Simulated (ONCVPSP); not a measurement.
# An ONCV potential for Cu, from input to tests

Task: generate the file, and judge it by its errors in other configurations, its logarithmic derivatives, its ghosts and its cutoff.

The numbers are computed with ONCVPSP 4.0.1.1 (patched build) (PBE, scalar-relativistic, spin-unpolarised reference atom).

## (1) The atom and the settings

The settings as typed:

```
element                 : copper (Cu, Z = 29)
type                    : optimised norm-conserving Vanderbilt (ONCV)
frozen core             : [Ar]
valence charge          : 11
reference configuration : 3d10 4s1
partial waves           : 4s: rc 2.15 bohr, ncon 4, nbas 7, qcut 3.9 1/bohr, 2 projectors, debl 2.3 Ha; p scattering state at 0.4 Ha: rc 2.25 bohr, ncon 4, nbas 7, qcut 3.3 1/bohr, 2 projectors, debl 3.1 Ha; 3d: rc 1.60 bohr, ncon 5, nbas 9, qcut 12 1/bohr, 2 projectors, debl 1.1 Ha
local potential         : polynomial inside 1.60 bohr (lpopt 5, dvloc0 -1 Ha)
core correction         : polynomial model core, fcfact 0.56
```

The nodes and maxima of the atom's own shells, from an earlier all-electron run, set the scale for the radii.

All-electron outer shells of the reference configuration (PBE, scalar-relativistic, ld1.x):

```tsv
shell	level (eV)	outermost node (bohr)	outermost maximum (bohr)
3p	-72.14	0.26	0.62
3d	-5.04	–	0.60
4s	-4.61	0.89	2.27
4p	-0.70	0.97	3.65
```

## (2) The generation run

Cu.dat

```
# ATOM AND REFERENCE CONFIGURATION
# atsym  z   nc   nv     iexc    psfile
  Cu 29.00    5    2        4      upf
#
#   n    l    f
    1    0    2.00
    2    0    2.00
    2    1    6.00
    3    0    2.00
    3    1    6.00
    3    2   10.00
    4    0    1.00
#
# PSEUDOPOTENTIAL AND OPTIMIZATION
# lmax
    2
#
#   l,   rc,      ep,       ncon, nbas, qcut
    0    2.15    0.00    4    7    3.90
    1    2.25    0.40    4    7    3.30
    2    1.60    0.00    5    9   12.00
#
# LOCAL POTENTIAL
# lloc, lpopt,  rc(5),   dvloc0
    4    5    1.60   -1.00
#
# VANDERBILT-KLEINMAN-BYLANDER PROJECTORs
# l, nproj, debl
    0    2    2.30
    1    2    3.10
    2    2    1.10
#
# MODEL CORE CHARGE
# icmod, fcfact, rcfact
    1    0.56    0.00
#
# LOG DERIVATIVE ANALYSIS
# epsh1, epsh2, depsh
   -2.00    5.00    0.02
#
# OUTPUT GRID
# rlmax, drl
    6.00    0.01
#
# TEST CONFIGURATIONS
# ncnf
    4
# nvcnf
#   n    l    f
    2
    3    2   10.00
    4    0    0.00
#
    2
    3    2    9.00
    4    0    0.00
#
    2
    3    2    8.00
    4    0    0.00
#
    2
    3    2    9.00
    4    0    1.00
#
```

Started as:

```
$ oncvpsp.x < Cu.dat > Cu.out
```

The output, Cu.out (without the consistency checks and plot data):

```text
ONCVPSP  (Optimized Norm-Conservinng Vanderbilt PSeudopotential)
scalar-relativistic version 4.0.1.1, modified

#   n    l    f        energy (Ha)
    1    0    2.00    -3.2527452E+02
    2    0    2.00    -3.9045224E+01
    2    1    6.00    -3.3698282E+01
    3    0    2.00    -4.2152924E+00
    3    1    6.00    -2.6512387E+00
    3    2   10.00    -1.8516466E-01
    4    0    1.00    -1.6941097E-01

Reference configufation results
  iterations    31
  all-electron total energy (Ha)   -1.65484922D+03

Begin loop to  construct optimized pseudo wave functions
and semi-local pseudopoentials for all angular momenta

   Wellstate for l =  0  n =  6
     eigenvalue =   2.1306
     asymptotic potential =   2.6306
     half-point radius =  4.0770

Calculating optimized projector #   1

 for l=   0

    Fraction of norm inside rc  0.288668
    Optimizing pswf for qcut=   3.90 a_B^-1,  ecut=   7.62 Ha
    Residual kinetic energy error=  6.40D-05 Ha

    Energy error per electron        Cutoff
         Ha          eV             Ha
         0.01000     0.27211        3.32
         0.00100     0.02721        5.47
         0.00010     0.00272        7.35
         0.00001     0.00027       19.90

Calculating optimized projector #   2

 for l=   0

    Fraction of norm inside rc  0.132220
    Optimizing pswf for qcut=   3.90 a_B^-1,  ecut=   7.62 Ha
    Residual kinetic energy error=  4.25D-04 Ha

    Energy error per electron        Cutoff
         Ha          eV             Ha
         0.01000     0.27211        5.84
         0.00100     0.02721        7.19
         0.00010     0.00272       13.15
         0.00001     0.00027       25.13

   Wellstate for l =  1  n =  5
     eigenvalue =   0.4000
     asymptotic potential =   0.9000
     half-point radius =  7.0146

   Wellstate for l =  1  n =  7
     eigenvalue =   3.5000
     asymptotic potential =   4.0000
     half-point radius =  4.4299

Calculating optimized projector #   1

 for l=   1

    Fraction of norm inside rc  0.167971
    Optimizing pswf for qcut=   3.30 a_B^-1,  ecut=   5.43 Ha
    Residual kinetic energy error=  4.21D-04 Ha

    Energy error per electron        Cutoff
         Ha          eV             Ha
         0.01000     0.27211        1.37
         0.00100     0.02721        4.30
         0.00010     0.00272       11.98
         0.00001     0.00027       25.89

Calculating optimized projector #   2

 for l=   1

    Fraction of norm inside rc  0.120595
    Optimizing pswf for qcut=   3.30 a_B^-1,  ecut=   5.43 Ha
    Residual kinetic energy error=  5.60D-02 Ha

    Energy error per electron        Cutoff
         Ha          eV             Ha
         0.01000     0.27211        7.62
         0.00100     0.02721       19.99
         0.00010     0.00272       34.44
         0.00001     0.00027       39.46

   Wellstate for l =  2  n =  4
     eigenvalue =   0.9148
     asymptotic potential =   1.4148
     half-point radius =  3.1553

Calculating optimized projector #   1

 for l=   2

    Fraction of norm inside rc  0.843189
    Optimizing pswf for qcut=  12.00 a_B^-1,  ecut=  72.03 Ha
    Residual kinetic energy error=  1.06D-05 Ha

    Energy error per electron        Cutoff
         Ha          eV             Ha
         0.01000     0.27211       42.77
         0.00100     0.02721       50.89
         0.00010     0.00272       57.60
         0.00001     0.00027       82.94

Calculating optimized projector #   2

 for l=   2

    Fraction of norm inside rc  0.126535
    Optimizing pswf for qcut=  12.00 a_B^-1,  ecut=  72.03 Ha
    Residual kinetic energy error=  2.16D-07 Ha

    Energy error per electron        Cutoff
         Ha          eV             Ha
         0.01000     0.27211       40.63
         0.00100     0.02721       50.27
         0.00010     0.00272       57.90
         0.00001     0.00027       64.01

Construct Vanderbilt / Kleinmman-Bylander projectors

B matrix Hermiticity error, ll=   0
   1   2   -9.0517E-05

  Orthonormal projector coefficients  5.7928E+00  5.5773E-01

B matrix Hermiticity error, ll=   1
   1   2   -8.0737E-05

  Orthonormal projector coefficients  4.3932E+00  6.9961E-01

B matrix Hermiticity error, ll=   2
   1   2    1.3502E-04

  Orthonormal projector coefficients -1.3858E+01 -4.5098E+00

Model core correction analysis
  based on d2Exc/dn_idn_j

d2excae - all-electron derivatives

   -2.423729D-02   -4.157763D-03
   -4.648059D-03   -6.331676D-03

d2excps - pseudofunction derivatives with no core correction

   -3.791841D-02   -4.554033D-03
   -5.130934D-03   -7.042268D-03

rms 2nd derivative error    6.856899E-03

Polynomial model core charge

d2excps - pseudofunction derivatives with core correction

   -2.624110D-02   -4.061832D-03
   -4.552064D-03   -6.355450D-03

rms 2nd derivative error    1.004270E-03

Pseudoatom total energy  -48.085527

Diagnostic tests using Vanderbilt-Kleinman-Bylander pseudopotentials
  1 or more projectors used as specified by nproj input data

   l    rcore       rmatch      e in        delta e   norm test  slope test

   0   2.1568015   2.2222867  -0.1694110  -0.0000005   1.0000133   0.9999795
   0   2.1568015   2.2222867   2.1305890   0.0000081   1.0002507   1.0002507

   1   2.2625283   2.3312236   0.4000000   0.0000021   1.0000417   1.0000417
   1   2.2625283   2.3312236   3.5000000   0.0000546   1.0001832   1.0001832

   2   1.6088262   1.6576736  -0.1851647  -0.0000016   1.0001225   1.0001294
   2   1.6088262   1.6576736   0.9148353   0.0000088   1.0002224   1.0002224

 Testing for bound ghosts
   n   l    E NL Schr. Eq   E Basis Diag.   E Cutoff

   1   0       -0.169411       -0.160594     40.07

   2   1       -0.025727        0.015092     43.27

   3   2       -0.185166       -0.183394    171.37

 Testing for highly-localized positive-energy ghosts
       l    <radius>/rc     E Basis Diag.   E Cutoff

       0        0.299516        3.088928     40.07  WARNING - GHOST(+)

       1        0.972708        5.868453     43.27  WARNING - GHOST(+)

Test configuration 0

   n   l     f        eae           eps        diff
   1   0  2.0000 -325.27451999
   2   0  2.0000  -39.04522397
   2   1  6.0000  -33.69828223
   3   0  2.0000   -4.21529237
   3   1  6.0000   -2.65123870
   3   2 10.0000   -0.18516466   -0.18516625   -1.59D-06
   4   0  1.0000   -0.16941097   -0.16941148   -5.11D-07

    Total energies and differences
      AE_ref= -1.65484922D+03  AE_tst= -1.65484922D+03  dif=  0.00D+00
      PS_ref= -4.80855274D+01  PS_tst= -4.80855274D+01  dif=  5.19D-10
      PSP excitation error= -5.19D-10

Test configuration 1

   n   l     f        eae           eps        diff
   1   0  2.0000 -325.59186900
   2   0  2.0000  -39.35290449
   2   1  6.0000  -34.00678728
   3   0  2.0000   -4.53200588
   3   1  6.0000   -2.96913099
   3   2 10.0000   -0.50194273   -0.50111185    8.31D-04

    Total energies and differences
      AE_ref= -1.65484922D+03  AE_tst= -1.65454971D+03  dif=  3.00D-01
      PS_ref= -4.80855274D+01  PS_tst= -4.77856312D+01  dif=  3.00D-01
      PSP excitation error= -3.83D-04

Test configuration 2

   n   l     f        eae           eps        diff
   1   0  2.0000 -326.21755518
   2   0  2.0000  -39.99094519
   2   1  6.0000  -34.64342349
   3   0  2.0000   -5.15541721
   3   1  6.0000   -3.58743895
   3   2  9.0000   -1.08881248   -1.09191575   -3.10D-03

    Total energies and differences
      AE_ref= -1.65484922D+03  AE_tst= -1.65376575D+03  dif=  1.08D+00
      PS_ref= -4.80855274D+01  PS_tst= -4.70010051D+01  dif=  1.08D+00
      PSP excitation error= -1.05D-03

Test configuration 3

psatom: WARNING lschvkbb convergence error n,l,iter=   3   2   3
ea(ii),et,emin,emax -1.851663E-01 -2.036829E-01 -2.036829E-01 -2.036829E-01
run_config: WARNING for fully non-local PS atom, stg. 1
 WARNING no output for configuration 4

Test configuration 4

   n   l     f        eae           eps        diff
   1   0  2.0000 -325.81263456
   2   0  2.0000  -39.59730067
   2   1  6.0000  -34.24885343
   3   0  2.0000   -4.75494132
   3   1  6.0000   -3.18662909
   3   2  9.0000   -0.69298089   -0.69708011   -4.10D-03
   4   0  1.0000   -0.49961358   -0.49860870    1.00D-03

    Total energies and differences
      AE_ref= -1.65484922D+03  AE_tst= -1.65442365D+03  dif=  4.26D-01
      PS_ref= -4.80855274D+01  PS_tst= -4.76584319D+01  dif=  4.27D-01
      PSP excitation error= -1.52D-03
```

Run time: 4.8 s. Hardware: 1 thread of Neoverse-N1, shared host.

Partial waves on a coarse radial grid (AE all-electron, PS pseudo):

```
r (bohr)   3d AE   3d PS    4s AE   4s PS
   0.113  0.1340  0.0196   0.1137  0.0029
   0.225  0.4595  0.1375   0.0949  0.0086
   0.338  0.7425  0.3820  -0.0991  0.0194
   0.450  0.9063  0.6862  -0.2270  0.0371
   0.563  0.9683  0.9482  -0.2491  0.0628
   0.675  0.9619  1.0838  -0.1942  0.0963
   0.788  0.9180  1.0826  -0.0980  0.1377
   0.900  0.8572  0.9895   0.0121  0.1853
   1.013  0.7901  0.8652   0.1226  0.2385
   1.125  0.7240  0.7546   0.2235  0.2943
   1.238  0.6607  0.6688   0.3130  0.3516
   1.350  0.6027  0.6038   0.3885  0.4069
   1.463  0.5492  0.5491   0.4516  0.4587
   1.575  0.5011  0.5010   0.5022  0.5041
   1.688  0.4573  0.4572   0.5422  0.5424
   1.800  0.4181  0.4181   0.5724  0.5722
   1.913  0.3825  0.3824   0.5944  0.5943
   2.025  0.3506  0.3506   0.6090  0.6090
   2.138  0.3215  0.3215   0.6175  0.6175
   2.250  0.2954  0.2953   0.6207  0.6207
   2.363  0.2715  0.2714   0.6194  0.6194
   2.475  0.2499  0.2499   0.6144  0.6144
   2.588  0.2301  0.2301   0.6062  0.6062
   2.700  0.2122  0.2122   0.5955  0.5955
   2.813  0.1957  0.1956   0.5826  0.5826
   2.925  0.1807  0.1807   0.5681  0.5681
```

Densities times 4π (e/bohr³); a dash where the program caps the true core:

```
r (bohr)  pseudo valence  true core  model core
   0.113          0.3016          –        38.2
   0.338           12.77      113.9       35.67
   0.563           28.38      40.77       26.63
   0.788           18.91      16.52       14.15
   1.013           7.353      5.096       5.062
   1.238               3      1.451       1.451
   1.463           1.507     0.4074      0.4074
   1.688           0.837     0.1153      0.1153
   1.913          0.4962    0.03316     0.03316
   2.138          0.3095     0.0097      0.0097
   2.363          0.2007   0.002882    0.002882
   2.588          0.1339  0.0008691   0.0008691
   2.813         0.09127  0.0002654   0.0002654
```

## (3) The configuration tests of the same run

1 test gave no usable energy difference (3d8 4s0).

The tests as a table, with energies relative to 3d10 4s1.

| valence configuration | charge | ΔE all-electron (eV) | error AE − PS (meV) |
| --- | --- | --- | --- |
| 3d10 4s0 | +1 | 8.150 | -10 |
| 3d9 4s0 | +2 | 29.483 | -29 |
| 3d9 4s1 | +1 | 11.580 | -41 |

## (4) Does it scatter like the atom?

Taken from the files of the generation run. The phase is arctan(r·R′/R) of the radial function R, unwrapped, with energies in Ha. A pole is an energy at which the radial function vanishes at the test radius. The pseudo phase is shifted by a multiple of π to meet the all-electron one at the reference energy. Levels narrower than the energy grid can be missing from the poles. The last column is the largest difference on the grid between −0.5 and +0.5 Ha.

| channel | radius (bohr) | reference (Ha) | poles AE | poles PS | window around the reference with phases within 0.05 rad (Ha) | largest difference near zero (rad) |
| --- | --- | --- | --- | --- | --- | --- |
| s | 2.18 | -0.17 | 1.37 | 1.36, 3.11 | below 2.9 | 0.000 |
| p | 2.29 | 0.40 | 1.72 | 1.71 | the whole range | 0.007 |
| d | 1.63 | -0.19 | 0.17 | 0.17 | the whole range | 0.000 |

Phases (rad) along the scan:

```
E (Ha)    p AE    p PS    s AE    s PS
 -1.98   1.283   1.274   1.214   1.213
 -1.62   1.237   1.230   1.144   1.142
 -1.26   1.170   1.164   1.023   1.022
 -0.90   1.058   1.051   0.779   0.777
 -0.54   0.832   0.825   0.186   0.185
 -0.18   0.270   0.263  -0.705  -0.705
  0.18  -0.662  -0.663  -1.166  -1.166
  0.54  -1.157  -1.157  -1.367  -1.367
  0.90  -1.364  -1.365  -1.477  -1.478
  1.26  -1.476  -1.477  -1.552  -1.552
  1.62  -1.552  -1.554  -1.613  -1.613
  1.98  -1.615  -1.617  -1.671  -1.671
  2.34  -1.677  -1.680  -1.739  -1.739
  2.70  -1.755  -1.757  -1.833  -1.837
  3.06  -1.879  -1.881  -2.000  -2.477
  3.42  -2.163  -2.163  -2.417  -5.381
  3.78  -3.104  -3.114  -3.465  -6.333
  4.14  -4.089  -4.114  -4.147  -7.196
  4.50  -4.384  -4.410  -4.383  -7.489
  4.86  -4.504  -4.535  -4.492  -7.616
```

## (5) Plane-wave cutoff and ghosts

From the same output: the cutoffs (Ha) at which the residual kinetic energy of the hardest occupied pseudo-wave falls to 1 and 0.1 mHa per electron are 51 Ha and 58 Ha.

The program's own ghost test: no bound ghost flagged; GHOST(+) flagged for s at 84.1 eV, p at 159.7 eV.

Cutoff (Ha) at which the first wave of each channel reaches a given error (Ha per electron):

```
  error     s     p     d
1.0e-02   3.3   1.4  42.8
3.2e-03   4.5   1.9  47.0
1.0e-03   5.5   4.3  50.9
3.2e-04   6.4   5.8  54.4
1.0e-04   7.4  12.0  57.6
3.2e-05  10.5  22.5  61.4
1.0e-05  19.9  25.9  82.9
```

## (6) What came out

| quantity | value |
| --- | --- |
| cutoffs for 1 and 0.1 mHa per electron, occupied waves | 51 Ha and 58 Ha |
| bound ghosts | none found |
| GHOST(+) flags | s at 84 eV, p at 160 eV |
| largest test error (AE − PS) | -41 meV, for 3d9 4s1 (1 test unsolved) |
| largest phase difference near zero energy, channels read | 0.007 rad |
| rms error of d²Exc/dn², without and with the model core | 6.86 and 1.00 mHa |

The worst unpolarised test, 3d9 4s1, is off by 41 meV on 11.6 eV; by total energies transferability rates as fair where solved. Of the tests 1 gave no usable energy difference, which is a warning in itself. The potential is hard: the looser tolerance needs 51 Ha. At the looser tolerance the 3d wave is the slowest; 4s needs 5 Ha. It is free of bound ghosts as far as tested. Near zero energy the phases of the channels with partial waves agree within 0.007 rad. The program also flags highly localised states, GHOST(+) (s, p). All of this concerns the isolated atom, not yet a solid.
